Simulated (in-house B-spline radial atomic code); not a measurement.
# Sg³⁺: excited configurations

Wanted: excitation energies of Sg³⁺ as differences of total energies (ΔSCF).

Method: scalar-relativistic (spin-free one-electron X2C) M06-L, spin-polarised, spherical fractional occupations, Fermi nucleus, basis-set limit. Code: in-house B-spline radial atomic code version 1.

## (1) The system

| Item | Value |
| --- | --- |
| element | seaborgium (Z = 106) |
| charge | +3 |
| electrons | 103 |
| configuration | [Rn] 5f14 6d3 |
| Hamiltonian | scalar-relativistic (X2C) |
| nucleus | Fermi, rms radius 5.967 fm |

The outer shells:

[Rn] 5f14 6d3
```
[Rn] core
5f [↑↓][↑↓][↑↓][↑↓][↑↓][↑↓][↑↓]
6d [↑ ][↑ ][↑ ][  ][  ]
```

Where spins are not typed, each open shell is filled with up spins first.

## (2) Reference run

Settings of the run:

```ini
Z = 106
electrons = 103.0
configuration = [Rn] 5f14 6d3
hamiltonian = x2c
method = m06l
spin_polarised = True
nucleus = fermi
rms_radius = 5.966643181944908
mass_number = 269
atomic_mass = 269.128495
speed_of_light = 137.035999084
```

Results of the run (chosen fields of its result record, rounded):

```text
{
  "status": "converged",
  "scf [iteration, energy, orbital gradient]": [
    [1, -40527.2232794, 0.444],
    [2, -40527.2791766, 0.0132],
    [3, -40527.2811202, 0.0123],
    [4, -40527.2822302, 0.0133],
    [5, -40527.2825101, 0.00245],
    [6, -40527.2825055, 0.00068],
    [7, -40527.2825164, 0.000314],
    [8, -40527.2825192, 0.000251],
    [9, -40527.2825193, 5.08e-05],
    [10, -40527.2825193, 6.53e-06],
    [11, -40527.2825193, 9.45e-07]
  ],
  "energy [hartree]": {"total": -40527.2825193, "kinetic": 54717.4573339, "nuclear": -109313.022215, "coulomb": 14705.532096, "xc": -637.249734615},
  "orbitals [hartree, bohr; first row names the columns]": [
    ["name", "occ", "eps", "<r>", "<r^2>", "<1/r>", "r_max"],
    ["1s up", 1.0, -6059.4809, 0.0098438, 0.00014512, 198.76, 0.004934],
    ["1s down", 1.0, -6059.4812, 0.0098438, 0.00014512, 198.76, 0.004934],
    ["2s up", 1.0, -1202.8599, 0.04437, 0.002414, 49.016, 0.037857],
    ["2s down", 1.0, -1202.8558, 0.04437, 0.002414, 49.016, 0.037857],
    ["2p up", 3.0, -950.87124, 0.043542, 0.0023515, 30.264, 0.033195],
    ["2p down", 3.0, -950.8677, 0.043542, 0.0023515, 30.264, 0.033194],
    ["3s up", 1.0, -318.7461, 0.11741, 0.015967, 16.702, 0.10951],
    ["3s down", 1.0, -318.74541, 0.11741, 0.015967, 16.702, 0.10951],
    ["3p up", 3.0, -250.40686, 0.1245, 0.018136, 11.842, 0.1151],
    ["3p down", 3.0, -250.40605, 0.1245, 0.018136, 11.842, 0.1151],
    ["3d up", 5.0, -198.4544, 0.11585, 0.015686, 10.339, 0.095685],
    ["3d down", 5.0, -198.45188, 0.11585, 0.015686, 10.339, 0.095686],
    ["4s up", 1.0, -89.084998, 0.25261, 0.072235, 6.9162, 0.24309],
    ["4s down", 1.0, -89.08282, 0.25261, 0.072236, 6.9159, 0.2431],
    ["4p up", 3.0, -66.703519, 0.27686, 0.08725, 5.2949, 0.26509],
    ["4p down", 3.0, -66.70193, 0.27686, 0.087248, 5.2948, 0.2651],
    ["4d up", 5.0, -47.075449, 0.28833, 0.095644, 4.6254, 0.26956],
    ["4d down", 5.0, -47.072934, 0.28832, 0.095637, 4.6254, 0.26956],
    ["5s up", 1.0, -22.38198, 0.5093, 0.29002, 3.065, 0.4906],
    ["5s down", 1.0, -22.37222, 0.50942, 0.29018, 3.0643, 0.49059],
    ["5p up", 3.0, -15.109863, 0.57702, 0.37353, 2.4296, 0.55038],
    ["5p down", 3.0, -15.104306, 0.57726, 0.37382, 2.4283, 0.55048],
    ["4f up", 7.0, -28.907503, 0.2765, 0.088413, 4.2462, 0.229],
    ["4f down", 7.0, -28.904753, 0.27649, 0.088404, 4.2463, 0.229],
    ["5d up", 5.0, -8.2373495, 0.66191, 0.49679, 2.0263, 0.61202],
    ["5d down", 5.0, -8.2352629, 0.66185, 0.49653, 2.0257, 0.61228],
    ["6s up", 1.0, -4.322299, 1.0917, 1.3311, 1.2833, 1.0075],
    ["6s down", 1.0, -4.290146, 1.0846, 1.3133, 1.2946, 1.0035],
    ["6p up", 3.0, -2.5425013, 1.361, 2.0766, 0.95786, 1.2149],
    ["6p down", 3.0, -2.4763835, 1.349, 2.0395, 0.9688, 1.207],
    ["5f up", 7.0, -2.1263652, 0.8605, 0.87795, 1.5243, 0.70294],
    ["5f down", 7.0, -2.1130468, 0.85435, 0.86331, 1.5324, 0.70272],
    ["6d up", 3.0, -1.0758962, 1.9562, 4.3354, 0.64221, 1.6636]
  ],
  "sum_r [bohr^k]": {"-1": 1108.93, "1": 50.70968, "2": 51.15539}
}
```

Run time: 0.54 s. Hardware: 1 thread, shared host.

Meta-GGA runs start from a PBE run whose iterations are not counted.

## (3) Configuration [Xe] 4f14 5d10 5f14 6s2 6p5 6d3 6f1

Changes to the settings of step 2:

```diff
@@ -2,3 +2,3 @@
 electrons = 103.0
-configuration = [Rn] 5f14 6d3
+configuration = [Xe] 4f14 5d10 5f14 6s2 6p5 6d3 6f1
 hamiltonian = x2c
```

Main fields:

```text
{
  "status": "converged",
  "iterations": 14,
  "energy [hartree]": {"total": -40525.0490781, "kinetic": 54714.567585, "nuclear": -109276.994339, "coulomb": 14674.1594933, "xc": -636.781817001},
  "orbitals [hartree, bohr; first row names the columns]": [
    ["name", "occ", "eps", "<r>"],
    ["1s up", 1.0, -6059.8204, 0.0098437],
    ["1s down", 1.0, -6059.8176, 0.0098437],
    ["2s up", 1.0, -1203.184, 0.04437],
    ["2s down", 1.0, -1203.1779, 0.04437],
    ["2p up", 3.0, -951.19612, 0.043542],
    ["2p down", 3.0, -951.18932, 0.043542],
    ["3s up", 1.0, -319.05989, 0.11741],
    ["3s down", 1.0, -319.05761, 0.11741],
    ["3p up", 3.0, -250.72069, 0.1245],
    ["3p down", 3.0, -250.71792, 0.1245],
    ["3d up", 5.0, -198.76814, 0.11585],
    ["3d down", 5.0, -198.76313, 0.11585],
    ["4s up", 1.0, -89.398184, 0.2526],
    ["4s down", 1.0, -89.393483, 0.25261],
    ["4p up", 3.0, -67.016493, 0.27686],
    ["4p down", 3.0, -67.013003, 0.27685],
    ["4d up", 5.0, -47.388458, 0.28833],
    ["4d down", 5.0, -47.38324, 0.28831],
    ["5s up", 1.0, -22.696024, 0.50928],
    ["5s down", 1.0, -22.676804, 0.50952],
    ["5p up", 3.0, -15.423299, 0.57701],
    ["5p down", 3.0, -15.411954, 0.57735],
    ["4f up", 7.0, -29.220033, 0.2765],
    ["4f down", 7.0, -29.21393, 0.27648],
    ["5d up", 5.0, -8.5506772, 0.66188],
    ["5d down", 5.0, -8.5427306, 0.66148],
    ["5f up", 7.0, -2.4346689, 0.85493],
    ["5f down", 7.0, -2.4043225, 0.84624],
    ["6s up", 1.0, -4.626306, 1.0863],
    ["6s down", 1.0, -4.5586588, 1.0771],
    ["6p up", 3.0, -2.8178978, 1.3398],
    ["6p down", 2.0, -2.7063531, 1.3279],
    ["6d up", 3.0, -1.2799147, 1.8851],
    ["6f up", 1.0, -0.42158791, 3.7408]
  ],
  "sum_r [bohr^k]": {"-1": 1108.591, "1": 52.67198, "2": 63.44271},
  "energy_minus_base [hartree]": 2.23344119
}
```

It took 0.52 s on 1 thread, shared host.

energy_minus_base is the energy less that of the reference run.

## (4) Run with [Xe] 4f14 5d10 5f14 6s2 6p5 6d3 7s1

Changes to the settings of step 3:

```diff
@@ -2,3 +2,3 @@
 electrons = 103.0
-configuration = [Xe] 4f14 5d10 5f14 6s2 6p5 6d3 6f1
+configuration = [Xe] 4f14 5d10 5f14 6s2 6p5 6d3 7s1
 hamiltonian = x2c
```

Main fields:

```text
{
  "status": "converged",
  "iterations": 14,
  "energy [hartree]": {"total": -40525.875319, "kinetic": 54716.297573, "nuclear": -109290.902864, "coulomb": 14685.7150105, "xc": -636.985038471},
  "orbitals [hartree, bohr; first row names the columns]": [
    ["name", "occ", "eps", "<r>"],
    ["1s up", 1.0, -6059.6991, 0.0098438],
    ["1s down", 1.0, -6059.6943, 0.0098438],
    ["2s up", 1.0, -1203.0675, 0.04437],
    ["2s down", 1.0, -1203.0612, 0.04437],
    ["2p up", 3.0, -951.0799, 0.043542],
    ["2p down", 3.0, -951.07279, 0.043542],
    ["3s up", 1.0, -318.94591, 0.11741],
    ["3s down", 1.0, -318.94367, 0.11741],
    ["3p up", 3.0, -250.60679, 0.1245],
    ["3p down", 3.0, -250.60408, 0.1245],
    ["3d up", 5.0, -198.65443, 0.11585],
    ["3d down", 5.0, -198.64937, 0.11585],
    ["4s up", 1.0, -89.284987, 0.2526],
    ["4s down", 1.0, -89.27959, 0.25261],
    ["4p up", 3.0, -66.903196, 0.27686],
    ["4p down", 3.0, -66.899121, 0.27686],
    ["4d up", 5.0, -47.275221, 0.28833],
    ["4d down", 5.0, -47.269424, 0.28831],
    ["5s up", 1.0, -22.582059, 0.5093],
    ["5s down", 1.0, -22.563559, 0.50952],
    ["5p up", 3.0, -15.310164, 0.57709],
    ["5p down", 3.0, -15.298695, 0.57735],
    ["4f up", 7.0, -29.106864, 0.2765],
    ["4f down", 7.0, -29.100327, 0.27648],
    ["5d up", 5.0, -8.4392522, 0.66202],
    ["5d down", 5.0, -8.4295039, 0.6615],
    ["5f up", 7.0, -2.3252924, 0.85599],
    ["5f down", 7.0, -2.2922357, 0.84712],
    ["6s up", 1.0, -4.5173035, 1.0865],
    ["6s down", 1.0, -4.4480811, 1.0778],
    ["6p up", 3.0, -2.7114263, 1.3451],
    ["6p down", 2.0, -2.6000305, 1.3319],
    ["6d up", 3.0, -1.1956067, 1.9092],
    ["7s up", 1.0, -1.1771969, 2.4605]
  ],
  "sum_r [bohr^k]": {"-1": 1108.726, "1": 51.50339, "2": 54.69375},
  "energy_minus_base [hartree]": 1.40720033
}
```

Wall time 0.56 s (1 thread, shared host).

## (5) Run with [Xe] 4f14 5d9 5f14 6s2 6p6 6d3 7s1

Changes to the settings of step 4:

```diff
@@ -2,3 +2,3 @@
 electrons = 103.0
-configuration = [Xe] 4f14 5d10 5f14 6s2 6p5 6d3 7s1
+configuration = [Xe] 4f14 5d9 5f14 6s2 6p6 6d3 7s1
 hamiltonian = x2c
```

Main fields:

```text
{
  "status": "converged",
  "iterations": 12,
  "energy [hartree]": {"total": -40519.9934426, "kinetic": 54711.7227802, "nuclear": -109253.737171, "coulomb": 14658.2114289, "xc": -636.190480682},
  "orbitals [hartree, bohr; first row names the columns]": [
    ["name", "occ", "eps", "<r>"],
    ["1s up", 1.0, -6060.0605, 0.0098438],
    ["1s down", 1.0, -6060.0584, 0.0098438],
    ["2s up", 1.0, -1203.4528, 0.044369],
    ["2s down", 1.0, -1203.4316, 0.044369],
    ["2p up", 3.0, -951.46466, 0.043542],
    ["2p down", 3.0, -951.44577, 0.043541],
    ["3s up", 1.0, -319.29147, 0.11741],
    ["3s down", 1.0, -319.28351, 0.11741],
    ["3p up", 3.0, -250.95103, 0.1245],
    ["3p down", 3.0, -250.94205, 0.12449],
    ["3d up", 5.0, -199.00561, 0.11584],
    ["3d down", 5.0, -198.9887, 0.11584],
    ["4s up", 1.0, -89.613184, 0.25257],
    ["4s down", 1.0, -89.597506, 0.2526],
    ["4p up", 3.0, -67.227296, 0.27682],
    ["4p down", 3.0, -67.215741, 0.27682],
    ["4d up", 5.0, -47.599702, 0.28827],
    ["4d down", 5.0, -47.583564, 0.28824],
    ["5s up", 1.0, -22.881026, 0.50869],
    ["5s down", 1.0, -22.80046, 0.50851],
    ["5p up", 3.0, -15.587871, 0.57563],
    ["5p down", 3.0, -15.506528, 0.57578],
    ["4f up", 7.0, -29.43083, 0.27643],
    ["4f down", 7.0, -29.412187, 0.27637],
    ["5d up", 5.0, -8.6839116, 0.65823],
    ["5d down", 4.0, -8.6129045, 0.65878],
    ["5f up", 7.0, -2.5031688, 0.83654],
    ["5f down", 7.0, -2.442693, 0.83528],
    ["6s up", 1.0, -4.6077857, 1.0759],
    ["6s down", 1.0, -4.5556317, 1.0711],
    ["6p up", 3.0, -2.7574099, 1.33],
    ["6p down", 3.0, -2.6798803, 1.3176],
    ["6d up", 3.0, -1.2067296, 1.8875],
    ["7s up", 1.0, -1.183765, 2.4449]
  ],
  "sum_r [bohr^k]": {"-1": 1108.378, "1": 51.72558, "2": 54.98194},
  "energy_minus_base [hartree]": 7.28907667
}
```

Run time: 0.5 s. Hardware: 1 thread, shared host.

## (6) Run with [Rn] 5f14 6d2 7p1

Changes to the settings of step 5:

```diff
@@ -2,3 +2,3 @@
 electrons = 103.0
-configuration = [Xe] 4f14 5d9 5f14 6s2 6p6 6d3 7s1
+configuration = [Rn] 5f14 6d2 7p1
 hamiltonian = x2c
```

Main fields:

```text
{
  "status": "converged",
  "iterations": 13,
  "energy [hartree]": {"total": -40526.9064327, "kinetic": 54717.3492932, "nuclear": -109296.79554, "coulomb": 14689.527915, "xc": -636.988100744},
  "orbitals [hartree, bohr; first row names the columns]": [
    ["name", "occ", "eps", "<r>"],
    ["1s up", 1.0, -6059.636, 0.0098438],
    ["1s down", 1.0, -6059.6357, 0.0098438],
    ["2s up", 1.0, -1203.0182, 0.04437],
    ["2s down", 1.0, -1203.0151, 0.04437],
    ["2p up", 3.0, -951.02977, 0.043542],
    ["2p down", 3.0, -951.02686, 0.043542],
    ["3s up", 1.0, -318.9037, 0.11741],
    ["3s down", 1.0, -318.90297, 0.11741],
    ["3p up", 3.0, -250.56441, 0.1245],
    ["3p down", 3.0, -250.56354, 0.1245],
    ["3d up", 5.0, -198.6121, 0.11585],
    ["3d down", 5.0, -198.60999, 0.11585],
    ["4s up", 1.0, -89.241888, 0.2526],
    ["4s down", 1.0, -89.240005, 0.25261],
    ["4p up", 3.0, -66.860394, 0.27686],
    ["4p down", 3.0, -66.85901, 0.27686],
    ["4d up", 5.0, -47.232279, 0.28832],
    ["4d down", 5.0, -47.230144, 0.28832],
    ["5s up", 1.0, -22.537229, 0.50932],
    ["5s down", 1.0, -22.529218, 0.50942],
    ["5p up", 3.0, -15.265806, 0.57709],
    ["5p down", 3.0, -15.261105, 0.57726],
    ["4f up", 7.0, -29.064228, 0.2765],
    ["4f down", 7.0, -29.061828, 0.27649],
    ["5d up", 5.0, -8.3948647, 0.66201],
    ["5d down", 5.0, -8.3922843, 0.66191],
    ["6s up", 1.0, -4.4756191, 1.0883],
    ["6s down", 1.0, -4.4489341, 1.0833],
    ["6p up", 3.0, -2.6775433, 1.35],
    ["6p down", 3.0, -2.627522, 1.3395],
    ["5f up", 7.0, -2.2814936, 0.85723],
    ["5f down", 7.0, -2.2703429, 0.85313],
    ["6d up", 2.0, -1.178402, 1.9456],
    ["7p up", 1.0, -0.80350489, 3.1782]
  ],
  "sum_r [bohr^k]": {"-1": 1108.777, "1": 51.81402, "2": 57.64478},
  "energy_minus_base [hartree]": 0.376086556
}
```

Wall time 0.58 s (1 thread, shared host).

Radial density 4πr²n(r) and radial functions P(r) = rR(r):

```
r (bohr)      4πr²n    6d up    7p up
 0.00155      116.4   0.0001   0.0052
 0.00247      153.1   0.0002   0.0096
 0.00394      179.2   0.0007   0.0176
 0.00628      177.2   0.0024   0.0314
  0.0100      148.6   0.0073   0.0527
  0.0160      143.7   0.0215   0.0776
  0.0255      200.1   0.0563   0.0858
  0.0408      206.5   0.1223   0.0373
  0.0650      172.5   0.1845  -0.0722
   0.104      213.3   0.1093  -0.0989
   0.166      141.4  -0.1624   0.0894
   0.264      154.7  -0.1962   0.1031
   0.422      63.32   0.2655  -0.2053
   0.673      55.32   0.2435   0.0161
    1.07      23.13  -0.4812   0.3621
    1.71      6.202  -0.8107  -0.1058
    2.74      1.055  -0.4736  -0.6586
    4.37     0.1901  -0.1058  -0.4091
    6.97   0.003219  -0.0048  -0.0563
    11.1  5.068e-06  -0.0004  -0.0022
```

On the record's full grid the radial density has clear maxima near r = 0.0050, 0.032, 0.10, 0.21 bohr.

X-ray form factor of the spherical density:

```
sinθ/λ (1/Å)  f (electrons)
           0        103.000
         0.1         99.171
         0.2         90.793
         0.3         81.424
         0.4         72.537
         0.6         58.479
         0.8         48.781
           1         41.832
         1.4         32.377
         1.8         25.533
         2.5         17.369
           4         11.166
           6          6.574
```

## (7) Run with [Rn] 5f13 6d3 7p1

Changes to the settings of step 6:

```diff
@@ -2,3 +2,3 @@
 electrons = 103.0
-configuration = [Rn] 5f14 6d2 7p1
+configuration = [Rn] 5f13 6d3 7p1
 hamiltonian = x2c
```

Main fields:

```text
{
  "status": "converged",
  "iterations": 12,
  "energy [hartree]": {"total": -40525.7542802, "kinetic": 54717.2034691, "nuclear": -109268.536313, "coulomb": 14662.0563531, "xc": -636.477789761},
  "orbitals [hartree, bohr; first row names the columns]": [
    ["name", "occ", "eps", "<r>"],
    ["1s up", 1.0, -6059.9073, 0.0098438],
    ["1s down", 1.0, -6059.907, 0.0098438],
    ["2s up", 1.0, -1203.3066, 0.04437],
    ["2s down", 1.0, -1203.3011, 0.04437],
    ["2p up", 3.0, -951.3177, 0.043543],
    ["2p down", 3.0, -951.3126, 0.043543],
    ["3s up", 1.0, -319.21825, 0.11741],
    ["3s down", 1.0, -319.20641, 0.11741],
    ["3p up", 3.0, -250.87967, 0.1245],
    ["3p down", 3.0, -250.86663, 0.1245],
    ["3d up", 5.0, -198.92642, 0.11585],
    ["3d down", 5.0, -198.91364, 0.11585],
    ["4s up", 1.0, -89.550233, 0.25259],
    ["4s down", 1.0, -89.540534, 0.2526],
    ["4p up", 3.0, -67.16622, 0.27685],
    ["4p down", 3.0, -67.158884, 0.27685],
    ["4d up", 5.0, -47.538631, 0.28832],
    ["4d down", 5.0, -47.529019, 0.28829],
    ["5s up", 1.0, -22.846803, 0.50904],
    ["5s down", 1.0, -22.80254, 0.50897],
    ["5p up", 3.0, -15.565578, 0.57633],
    ["5p down", 3.0, -15.519902, 0.5763],
    ["4f up", 7.0, -29.375704, 0.27647],
    ["4f down", 7.0, -29.361378, 0.27644],
    ["5d up", 5.0, -8.6768417, 0.65985],
    ["5d down", 5.0, -8.6313082, 0.65955],
    ["6s up", 1.0, -4.6603201, 1.0786],
    ["6s down", 1.0, -4.5909329, 1.0739],
    ["6p up", 3.0, -2.8180063, 1.329],
    ["6p down", 3.0, -2.7264412, 1.3204],
    ["5f up", 7.0, -2.5225128, 0.84237],
    ["5f down", 6.0, -2.4682358, 0.83863],
    ["6d up", 3.0, -1.2558432, 1.8783],
    ["7p up", 1.0, -0.82301876, 3.0926]
  ],
  "sum_r [bohr^k]": {"-1": 1108.512, "1": 52.25944, "2": 58.7062},
  "energy_minus_base [hartree]": 1.52823906
}
```

It took 0.5 s on 1 thread, shared host.

## (8) [Rn] 5f13 6d3 7f1

Changes to the settings of step 7:

```diff
@@ -2,3 +2,3 @@
 electrons = 103.0
-configuration = [Rn] 5f13 6d3 7p1
+configuration = [Rn] 5f13 6d3 7f1
 hamiltonian = x2c
```

Main fields:

```text
{
  "status": "converged",
  "iterations": 21,
  "energy [hartree]": {"total": -40525.1954677, "kinetic": 54716.4966439, "nuclear": -109252.889688, "coulomb": 14647.6042051, "xc": -636.406628263},
  "orbitals [hartree, bohr; first row names the columns]": [
    ["name", "occ", "eps", "<r>"],
    ["1s up", 1.0, -6060.0539, 0.0098438],
    ["1s down", 1.0, -6060.0542, 0.0098438],
    ["2s up", 1.0, -1203.4502, 0.04437],
    ["2s down", 1.0, -1203.4448, 0.04437],
    ["2p up", 3.0, -951.46125, 0.043543],
    ["2p down", 3.0, -951.45644, 0.043543],
    ["3s up", 1.0, -319.36004, 0.11741],
    ["3s down", 1.0, -319.34817, 0.11741],
    ["3p up", 3.0, -251.02141, 0.1245],
    ["3p down", 3.0, -251.00837, 0.1245],
    ["3d up", 5.0, -199.06805, 0.11585],
    ["3d down", 5.0, -199.0553, 0.11585],
    ["4s up", 1.0, -89.691665, 0.25259],
    ["4s down", 1.0, -89.682095, 0.2526],
    ["4p up", 3.0, -67.307673, 0.27685],
    ["4p down", 3.0, -67.300434, 0.27685],
    ["4d up", 5.0, -47.679985, 0.28832],
    ["4d down", 5.0, -47.670506, 0.28829],
    ["5s up", 1.0, -22.987745, 0.50905],
    ["5s down", 1.0, -22.943564, 0.50897],
    ["5p up", 3.0, -15.706774, 0.57632],
    ["5p down", 3.0, -15.660889, 0.5763],
    ["4f up", 7.0, -29.516929, 0.27647],
    ["4f down", 7.0, -29.502729, 0.27644],
    ["5d up", 5.0, -8.8175731, 0.65977],
    ["5d down", 5.0, -8.7722545, 0.65954],
    ["6s up", 1.0, -4.796628, 1.0786],
    ["6s down", 1.0, -4.7301475, 1.0735],
    ["6p up", 3.0, -2.9544513, 1.3278],
    ["6p down", 3.0, -2.8638241, 1.3199],
    ["5f up", 7.0, -2.6617411, 0.84203],
    ["5f down", 6.0, -2.6084924, 0.83828],
    ["6d up", 3.0, -1.3813448, 1.8318],
    ["7f up", 1.0, -0.30632667, 6.9155]
  ],
  "sum_r [bohr^k]": {"-1": 1108.364, "1": 55.93206, "2": 103.2931},
  "energy_minus_base [hartree]": 2.08705156
}
```

It took 0.71 s on 1 thread, shared host.

## (9) Energies above the reference

| net move | configuration | 2|M_S|+1 | energy above the reference (eV) | largest <r> (bohr) |
| --- | --- | --- | --- | --- |
| 6d → 7p | [Rn] 5f14 6d2 7p1 | 4 | 10.234 | 3.18 |
| 6p → 7s | [Xe] 4f14 5d10 5f14 6s2 6p5 6d3 7s1 | 6 | 38.292 | 2.46 |
| 5f → 7p | [Rn] 5f13 6d3 7p1 | 6 | 41.586 | 3.09 |
| 5f → 7f | [Rn] 5f13 6d3 7f1 | 6 | 56.792 | 6.92 |
| 6p → 6f | [Xe] 4f14 5d10 5f14 6s2 6p5 6d3 6f1 | 6 | 60.775 | 3.74 |
| 5d → 7s | [Xe] 4f14 5d9 5f14 6s2 6p6 6d3 7s1 | 6 | 198.35 | 2.44 |

At the bottom stands 6d → 7p (10.234 eV), at the top 5d → 7s (198.35 eV). 3 of them lie more than 60 % above minus the reference's highest level (29.277 eV), in the range where a state can decay by emitting an electron. The reference has 2|M_S|+1 = 4; 5 of the configurations differ from it in spin. These are spherical averages at the typed spins, not spectroscopic levels.

Members of this set that are not shown: 4 did not converge.
